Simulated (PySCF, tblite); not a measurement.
# C₂H₇NSi: changes of charge

Aim: compute the changes of charge of C₂H₇NSi (`C=C[SiH2]N`).

Programs: tblite 0.8.0 and PySCF 2.14.0, with routines of our own; each step states its level. All values are computed. Atoms count from 0.

## Step 1: The system as given

11 atoms, charge 0, multiplicity 1; geometry from: start built from the parent or by distance geometry.

## Step 2: Geometry optimisation with GFN2-xTB

What the job is given:

```
{"job": {"kind": "relax", "xc": "GFN2-xTB", "basis": "xTB"}, "charge": 0, "multiplicity": 1}
C      1.936700     0.090900     0.020900
C      0.837800    -0.501900    -0.523400
Si    -0.821100    -0.553900     0.193000
N     -1.620400     0.906500    -0.276200
H      2.877500     0.052000    -0.469200
H      1.868600     0.646200     0.953100
H      0.945400    -1.038500    -1.450900
H     -1.623900    -1.665100    -0.325300
H     -0.806700    -0.554100     1.665100
H     -1.070500     1.675200     0.073300
H     -2.512600     0.947900     0.227300
```

Started as:

```sh
OMP_NUM_THREADS=1 python redox_run.py task.json out
```

One launch serves the whole session: the jobs run in the order shown.

The log of the run:

```text
step      E/eV     max force
  0    -338.97513    3.184
  1    -339.04458    2.582
  2    -339.09930    0.544
  3    -339.11814    0.458
  4    -339.18458    0.798
  5    -339.20271    0.435
  6    -339.21455    0.254
  7    -339.22222    0.322
  8    -339.23219    0.360
  9    -339.23836    0.215
 10    -339.24178    0.141
 11    -339.24447    0.160
 12    -339.24738    0.204
 13    -339.24983    0.141
 14    -339.25118    0.088
 15    -339.25182    0.069
 16    -339.25235    0.073
 17    -339.25290    0.066
 18    -339.25329    0.043
 19    -339.25348    0.046
 20    -339.25361    0.043
 21    -339.25377    0.037
 22    -339.25396    0.038
 23    -339.25411    0.036
 24    -339.25419    0.026
 25    -339.25424    0.021
 26    -339.25429    0.023
 27    -339.25434    0.025
 28    -339.25440    0.022
 29    -339.25447    0.026
 30    -339.25456    0.025
 31    -339.25466    0.028
 32    -339.25474    0.028
 33    -339.25483    0.026
 34    -339.25493    0.034
 35    -339.25507    0.037
 36    -339.25519    0.032
 37    -339.25527    0.023
 38    -339.25533    0.030
 39    -339.25542    0.041
 40    -339.25556    0.046
 41    -339.25572    0.041
 42    -339.25582    0.023
 43    -339.25587    0.020
 44    -339.25590    0.017
 45    -339.25595    0.026
 46    -339.25603    0.038
 47    -339.25612    0.040
 48    -339.25621    0.030
 49    -339.25630    0.025
 50    -339.25642    0.042
 51    -339.25664    0.057
 52    -339.25699    0.065
 53    -339.25748    0.073
 54    -339.25806    0.070
 55    -339.25868    0.074
 56    -339.25932    0.063
 57    -339.25822    0.171
 58    -339.26005    0.057
 59    -339.26036    0.043
 60    -339.26100    0.139
 61    -339.26172    0.054
 62    -339.26239    0.056
 63    -339.26381    0.117
 64    -339.26427    0.057
 65    -339.26460    0.048
 66    -339.26513    0.048
 67    -339.26544    0.053
 68    -339.26580    0.069
 69    -339.26619    0.106
 70    -339.26676    0.107
 71    -339.26765    0.077
 72    -339.26814    0.082
 73    -339.26829    0.097
 74    -339.26873    0.076
 75    -339.26911    0.053
 76    -339.27011    0.090
 77    -339.27081    0.125
 78    -339.27184    0.099
 79    -339.27302    0.133
 80    -339.27519    0.131
 81    -339.27685    0.167
 82    -339.27678    0.254
 83    -339.27821    0.159
 84    -339.27889    0.118
 85    -339.27946    0.067
 86    -339.28002    0.058
 87    -339.28067    0.087
 88    -339.28151    0.088
 89    -339.28189    0.085
 90    -339.28214    0.056
 91    -339.28227    0.035
 92    -339.28233    0.019
 93    -339.28235    0.012
 94    -339.28237    0.012
 95    -339.28238    0.012
 96    -339.28240    0.011
 97    -339.28243    0.014
 98    -339.28247    0.021
 99    -339.28253    0.022
100    -339.28258    0.016
101    -339.28259    0.011
102    -339.28260    0.010
```

The steps of the relaxation: (not every step is listed)

```tsv
step	energy from step 0 (eV)	largest force (eV/Å)
0	0.0000	3.1837
1	-0.0695	2.5820
2	-0.1242	0.5445
3	-0.1430	0.4584
4	-0.2095	0.7975
5	-0.2276	0.4346
6	-0.2394	0.2541
7	-0.2471	0.3216
8	-0.2571	0.3599
16	-0.2772	0.0727
24	-0.2791	0.0261
32	-0.2796	0.0281
40	-0.2804	0.0457
48	-0.2811	0.0299
56	-0.2842	0.0631
64	-0.2891	0.0570
72	-0.2930	0.0823
80	-0.3001	0.1306
88	-0.3064	0.0877
96	-0.3073	0.0114
97	-0.3073	0.0145
98	-0.3073	0.0209
99	-0.3074	0.0218
100	-0.3075	0.0162
101	-0.3075	0.0106
102	-0.3075	0.0097
```

Distances of close pairs at the start and the end, largest changes first:

```tsv
bond	before (Å)	after (Å)	change (Å)
C1–Si2	1.808	1.882	+0.074
C0–C1	1.362	1.323	-0.039
C0–H4	1.062	1.081	+0.019
N3–H10	1.025	1.007	-0.018
C0–H5	1.087	1.079	-0.008
C1–H6	1.077	1.084	+0.007
Si2–N3	1.730	1.726	-0.004
Si2–H8	1.472	1.474	+0.001
```

The next job starts from the end point, and lists it.

## Step 3: Infrared spectrum with GFN2-xTB

What the job is given:

```
{"job": {"kind": "ir", "xc": "GFN2-xTB", "basis": "xTB"}, "charge": 0, "multiplicity": 1}
C      2.062116    -0.277752     0.069830
C      0.872799    -0.131562    -0.489972
Si    -0.768384    -0.355182     0.402652
N     -1.847794     0.744125    -0.374524
H      2.986925    -0.160792    -0.476678
H      2.168376    -0.522802     1.114972
H      0.829449     0.113932    -1.545013
H     -1.349676    -1.681364     0.174661
H     -0.569024    -0.146988     1.847696
H     -1.552674     1.696974    -0.518196
H     -2.821264     0.726753    -0.117634
```

The log of the run:

```text
mode    cm-1     km/mol
  1      42.6      0.21
  2     173.2      0.25
  3     220.1     15.02
  4     317.0      2.65
  5     429.9      7.65
  6     531.9    111.53
  7     557.7    216.00
  8     577.0      3.15
  9     707.8     24.69
 10     713.7    201.61
 11     803.2    123.79
 12     842.1    257.81
 13     896.5    188.07
 14     920.0     23.44
 15    1011.7      9.93
 16    1033.9     12.83
 17    1274.0      3.26
 18    1427.4      0.81
 19    1530.9     43.98
 20    1677.7     16.53
 21    2156.0    417.67
 22    2232.2    278.86
 23    3025.4     45.25
 24    3063.3     56.73
 25    3092.3     57.01
 26    3472.6      1.70
 27    3507.5      2.70
ZPE 216.747  H(298)-E 236.599  G(298)-E 140.052 kJ/mol  S 323.82 J/(mol K)
```

The strongest bands and the atoms that carry them (share of the mass-weighted mode):

```tsv
cm⁻¹	km/mol	atoms
532	111.5	H9 37 %, H10 32 %, N3 12 %
558	216.0	H7 20 %, H8 17 %, Si2 14 %, C1 13 %
714	201.6	H8 43 %, H7 30 %
803	123.8	H7 48 %, H8 40 %
842	257.8	H9 31 %, H10 25 %, Si2 12 %, N3 12 %
896	188.1	N3 47 %, Si2 39 %
2156	417.7	H8 93 %
2232	278.9	H7 94 %
```

## Step 4: Optimising the geometry at PBE0-D3(BJ)/ma-def2-SVP

Settings changed since step 3:

```diff
@@ -1,2 +1,2 @@
-{"job": {"kind": "ir", "xc": "GFN2-xTB", "basis": "xTB"}, "charge": 0, "multiplicity": 1}
+{"job": {"xc": "PBE0", "basis": "ma-def2-SVP", "d3": "d3bj", "grid": 1, "kind": "geom"}, "charge": 0, "multiplicity": 1}
 C      2.062116    -0.277752     0.069830
```

The log of the run:

```text
step   0  E = -424.19932928  max force = 0.018291
step   1  E = -424.20200439  max force = 0.004117
step   2  E = -424.20246021  max force = 0.002016
step   3  E = -424.20285171  max force = 0.002257
step   4  E = -424.20290279  max force = 0.000828
step   5  E = -424.20291280  max force = 0.000244
optimisation converged
```

Wall time 30 s (1 thread of Arm Neoverse N1, shared host); peak memory 0.43 GiB.

The steps of the relaxation:

```tsv
step	energy from step 0 (eV)	largest force component (eV/Å)
0	0.0000	0.9406
1	-0.0728	0.2117
2	-0.0852	0.1037
3	-0.0959	0.1161
4	-0.0972	0.0426
5	-0.0975	0.0125
```

Close pairs (by a distance rule), those that changed most:

```tsv
bond	before (Å)	after (Å)	change (Å)
Si2–H7	1.466	1.495	+0.029
Si2–H8	1.474	1.502	+0.029
C0–H5	1.079	1.097	+0.018
C0–C1	1.323	1.340	+0.017
C0–H4	1.081	1.096	+0.016
C1–H6	1.084	1.099	+0.015
C1–Si2	1.882	1.869	-0.013
Si2–N3	1.726	1.736	+0.010
```

The end geometry stands in the next job.

```tsv
at the end point	value
point group (found at 0.08 Å tolerance)	C1
rotational constants (GHz, main isotopes)	15.257, 3.102, 2.873
dipole moment (D)	0.89
```

## Step 5: Harmonic vibrations (C2H7NSi): PBE0-D3(BJ)/ma-def2-SVP

What the job is given:

```
{"job": {"xc": "PBE0", "basis": "ma-def2-SVP", "d3": "d3bj", "grid": 2, "kind": "hessian"}, "charge": 0, "multiplicity": 1}
C      2.047081    -0.213487     0.005776
C      0.854000    -0.270884    -0.600491
Si    -0.759065    -0.389310     0.335399
N     -1.816762     0.901659    -0.142063
H      2.987579    -0.152152    -0.553744
H      2.137563    -0.228047     1.098441
H      0.827128    -0.248588    -1.698635
H     -1.504095    -1.646279     0.020415
H     -0.390364    -0.411302     1.791676
H     -1.539641     1.873356    -0.067388
H     -2.823133     0.796432    -0.101523
```

The log of the run:

```text
coarse grid: 9200 points
cycle   1  E = -424.1081061621  dE =  1.086e-01  |g| = 4.287e-01  |ddm| = 3.341e+00
cycle   2  E = -424.0766481949  dE =  3.146e-02  |g| = 5.637e-01  |ddm| = 9.293e-01
cycle   3  E = -424.1518267936  dE = -7.518e-02  |g| = 5.724e-02  |ddm| = 5.203e-01
cycle   4  E = -424.1525399180  dE = -7.131e-04  |g| = 2.573e-02  |ddm| = 8.039e-02
cycle   5  E = -424.1527117796  dE = -1.719e-04  |g| = 7.142e-03  |ddm| = 2.929e-02
cycle   6  E = -424.1527238528  dE = -1.207e-05  |g| = 2.443e-03  |ddm| = 8.443e-03
cycle   7  E = -424.1527255044  dE = -1.652e-06  |g| = 1.986e-04  |ddm| = 2.783e-03
final grid: 82944 points
cycle   8  E = -424.2029027155  dE = -1.034e-05  |g| = 6.443e-03  |ddm| = 2.447e-02
cycle   9  E = -424.2028964373  dE =  6.278e-06  |g| = 8.362e-03  |ddm| = 1.239e-02
cycle  10  E = -424.2029130761  dE = -1.664e-05  |g| = 6.595e-04  |ddm| = 7.055e-03
cycle  11  E = -424.2029131884  dE = -1.123e-07  |g| = 9.082e-05  |ddm| = 7.096e-04
cycle  12  E = -424.2029131904  dE = -1.981e-09  |g| = 3.128e-05  |ddm| = 1.463e-04
cycle  13  E = -424.2029131906  dE = -1.834e-10  |g| = 1.943e-05  |ddm| = 5.332e-05
cycle  14  E = -424.2029131907  dE = -1.048e-10  |g| = 2.500e-06  |ddm| = 2.089e-05
cycle  15  E = -424.2029131907  dE =  1.137e-13  |g| = 3.200e-07  |ddm| = 3.945e-06
converged SCF energy = -424.2029131907

mode    cm-1
  1      88.5
  2     167.6
  3     229.5
  4     309.4
  5     344.4
  6     496.0
  7     591.1
  8     693.7
  9     726.3
 10     825.0
 11     855.0
 12     922.6
 13     955.1
 14     993.9
 15    1010.0
 16    1038.2
 17    1269.4
 18    1417.5
 19    1546.0
 20    1681.1
 21    2180.5
 22    2228.7
 23    3135.6
 24    3157.7
 25    3232.4
 26    3629.2
 27    3733.9
ZPE 224.051  H(298)-E 243.503  G(298)-E 147.598 kJ/mol  S 321.67 J/(mol K)
```

Run time: 3.7 min. Hardware: 1 thread of Arm Neoverse N1, shared host; peak memory 1.6 GiB.

Zero-point energy 224.05 kJ/mol (xTB gave 216.75).

## Step 6: Single point (C2H7NSi): B3LYP-D3(BJ)/ma-def2-TZVP

Geometry: PBE0-D3(BJ)/ma-def2-SVP.

Settings changed since step 5:

```diff
@@ -1,2 +1,2 @@
-{"job": {"xc": "PBE0", "basis": "ma-def2-SVP", "d3": "d3bj", "grid": 2, "kind": "hessian"}, "charge": 0, "multiplicity": 1}
+{"job": {"kind": "sp", "xc": "B3LYP", "basis": "ma-def2-TZVP", "d3": "d3bj", "grid": 2}, "charge": 0, "multiplicity": 1}
 C      2.047081    -0.213487     0.005776
```

The log of the run:

```text
coarse grid: 9200 points
cycle   1  E = -424.7186597172  dE =  1.222e-01  |g| = 5.502e-01  |ddm| = 2.357e+00
cycle   2  E = -424.6411685130  dE =  7.749e-02  |g| = 7.958e-01  |ddm| = 1.158e+00
cycle   3  E = -424.7851700305  dE = -1.440e-01  |g| = 8.319e-02  |ddm| = 8.292e-01
cycle   4  E = -424.7864915623  dE = -1.322e-03  |g| = 3.921e-02  |ddm| = 8.343e-02
cycle   5  E = -424.7868657225  dE = -3.742e-04  |g| = 1.073e-02  |ddm| = 2.969e-02
cycle   6  E = -424.7868903584  dE = -2.464e-05  |g| = 4.321e-03  |ddm| = 8.767e-03
cycle   7  E = -424.7868951509  dE = -4.792e-06  |g| = 3.594e-04  |ddm| = 3.131e-03
final grid: 82944 points
cycle   8  E = -424.7782125818  dE = -2.453e-05  |g| = 5.261e-03  |ddm| = 4.773e-02
cycle   9  E = -424.7782071184  dE =  5.463e-06  |g| = 7.225e-03  |ddm| = 9.725e-03
cycle  10  E = -424.7782186640  dE = -1.155e-05  |g| = 6.566e-04  |ddm| = 5.280e-03
cycle  11  E = -424.7782187496  dE = -8.565e-08  |g| = 2.264e-04  |ddm| = 6.530e-04
cycle  12  E = -424.7782187623  dE = -1.272e-08  |g| = 3.869e-05  |ddm| = 1.775e-04
cycle  13  E = -424.7782187626  dE = -2.947e-10  |g| = 2.379e-05  |ddm| = 5.307e-05
converged SCF energy = -424.7782187626
```

Wall time 10 s (1 thread of Arm Neoverse N1, shared host); peak memory 0.62 GiB.

## Step 7: Single point (C2H7NSi+ (doublet)): B3LYP-D3(BJ)/ma-def2-TZVP

Geometry: PBE0-D3(BJ)/ma-def2-SVP, that of another charge or spin state.

Settings changed since step 6:

```diff
@@ -1,2 +1,2 @@
-{"job": {"kind": "sp", "xc": "B3LYP", "basis": "ma-def2-TZVP", "d3": "d3bj", "grid": 2}, "charge": 0, "multiplicity": 1}
+{"job": {"kind": "sp", "xc": "B3LYP", "basis": "ma-def2-TZVP", "d3": "d3bj", "grid": 2}, "charge": 1, "multiplicity": 2}
 C      2.047081    -0.213487     0.005776
```

The log of the run:

```text
final grid: 82944 points
cycle   1  E = -424.3031682577  dE =  1.029e-01  |g| = 4.373e-01  |ddm| = 5.861e-01
cycle   2  E = -423.7636941241  dE =  5.395e-01  |g| = 1.111e+00  |ddm| = 1.064e+00
cycle   3  E = -424.3493764159  dE = -5.857e-01  |g| = 3.301e-01  |ddm| = 6.262e-01
cycle   4  E = -424.4150889313  dE = -6.571e-02  |g| = 1.669e-01  |ddm| = 4.632e-01
cycle   5  E = -424.4304738664  dE = -1.538e-02  |g| = 7.974e-02  |ddm| = 9.339e-02
cycle   6  E = -424.4322411461  dE = -1.767e-03  |g| = 5.787e-02  |ddm| = 2.751e-02
cycle   7  E = -424.4343865430  dE = -2.145e-03  |g| = 1.830e-02  |ddm| = 4.038e-02
cycle   8  E = -424.4346206885  dE = -2.341e-04  |g| = 7.044e-03  |ddm| = 1.693e-02
cycle   9  E = -424.4346606961  dE = -4.001e-05  |g| = 3.040e-03  |ddm| = 7.799e-03
cycle  10  E = -424.4346746045  dE = -1.391e-05  |g| = 8.520e-04  |ddm| = 7.013e-03
cycle  11  E = -424.4346768503  dE = -2.246e-06  |g| = 9.542e-04  |ddm| = 4.238e-03
cycle  12  E = -424.4346776283  dE = -7.780e-07  |g| = 3.161e-04  |ddm| = 1.704e-03
cycle  13  E = -424.4346777230  dE = -9.465e-08  |g| = 6.241e-05  |ddm| = 5.179e-04
cycle  14  E = -424.4346777325  dE = -9.537e-09  |g| = 3.626e-05  |ddm| = 1.978e-04
converged SCF energy = -424.4346777325
```

Wall time 1.7 min (1 thread of Arm Neoverse N1, shared host); peak memory 0.64 GiB.

## Step 8: Relaxing the molecule with GFN2-xTB

This step treats C₂H₇NSi+ (doublet), labelled `[CH2][CH+][SiH2]N` (the label fixes atoms and charge, not where charge and spin sit).

What the job is given:

```
{"job": {"kind": "relax", "xc": "GFN2-xTB", "basis": "xTB"}, "charge": 1, "multiplicity": 2}
C      2.063300    -0.219600     0.000500
C      0.843300    -0.262200    -0.623500
Si    -0.741600    -0.396900     0.338600
N     -1.819300     0.916300    -0.162700
H      2.984400    -0.156000    -0.542400
H      2.126600    -0.229800     1.089700
H      0.827600    -0.242800    -1.709600
H     -1.492600    -1.637300     0.025400
H     -0.381400    -0.418100     1.790400
H     -1.549000     1.870700    -0.062100
H     -2.830000     0.792500    -0.108400
```

The log of the run:

```text
step      E/eV     max force
  0    -325.80841    4.284
  1    -326.02996    2.903
  2    -326.11275    0.665
  3    -326.13994    0.365
  4    -326.16349    0.381
  5    -326.18184    0.340
  6    -326.20477    0.443
  7    -326.22107    0.381
  8    -326.23149    0.232
  9    -326.23940    0.233
 10    -326.24440    0.196
 11    -326.24909    0.202
 12    -326.25391    0.174
 13    -326.25752    0.158
 14    -326.26074    0.221
 15    -326.26459    0.250
 16    -326.26892    0.198
 17    -326.27322    0.226
 18    -326.27747    0.179
 19    -326.28126    0.198
 20    -326.28567    0.187
 21    -326.29139    0.332
 22    -326.29659    0.201
 23    -326.30083    0.235
 24    -326.30500    0.183
 25    -326.31131    0.227
 26    -326.31738    0.274
 27    -326.30793    0.785
 28    -326.32180    0.530
 29    -326.32340    0.228
 30    -326.32570    0.071
 31    -326.32680    0.133
 32    -326.32761    0.115
 33    -326.32943    0.099
 34    -326.33051    0.106
 35    -326.33180    0.130
 36    -326.33307    0.123
 37    -326.33447    0.107
 38    -326.33557    0.079
 39    -326.33630    0.097
 40    -326.33668    0.148
 41    -326.33701    0.090
 42    -326.33740    0.073
 43    -326.33810    0.057
 44    -326.33845    0.056
 45    -326.33886    0.045
 46    -326.33907    0.042
 47    -326.33923    0.033
 48    -326.33933    0.035
 49    -326.33944    0.044
 50    -326.33957    0.044
 51    -326.33976    0.048
 52    -326.33997    0.042
 53    -326.34016    0.040
 54    -326.34028    0.025
 55    -326.34037    0.026
 56    -326.34045    0.030
 57    -326.34053    0.020
 58    -326.34058    0.015
 59    -326.34061    0.015
 60    -326.34063    0.015
 61    -326.34067    0.018
 62    -326.34072    0.019
 63    -326.34075    0.014
 64    -326.34077    0.010
 65    -326.34078    0.010
```

Along the way: (not every step is listed)

```tsv
step	energy from step 0 (eV)	largest force (eV/Å)
0	0.0000	4.2837
1	-0.2216	2.9025
2	-0.3043	0.6649
3	-0.3315	0.3654
4	-0.3551	0.3807
5	-0.3734	0.3398
6	-0.3964	0.4428
7	-0.4127	0.3812
8	-0.4231	0.2323
13	-0.4491	0.1582
18	-0.4691	0.1789
23	-0.4924	0.2353
28	-0.5134	0.5297
33	-0.5210	0.0990
38	-0.5272	0.0786
43	-0.5297	0.0571
48	-0.5309	0.0345
53	-0.5318	0.0399
58	-0.5322	0.0150
60	-0.5322	0.0149
61	-0.5323	0.0180
62	-0.5323	0.0186
63	-0.5323	0.0145
64	-0.5324	0.0101
65	-0.5324	0.0097
```

Close pairs (by a distance rule), those that changed most:

```tsv
bond	before (Å)	after (Å)	change (Å)
C1–Si2	1.859	2.002	+0.143
C0–C1	1.371	1.298	-0.073
Si2–N3	1.771	1.704	-0.067
Si2–H8	1.496	1.455	-0.041
Si2–H7	1.483	1.460	-0.023
C0–H4	1.071	1.088	+0.017
N3–H9	0.997	1.010	+0.013
C0–H5	1.091	1.079	-0.012
```

The next job starts from the end point, and lists it.

[end of part 1 of 3]
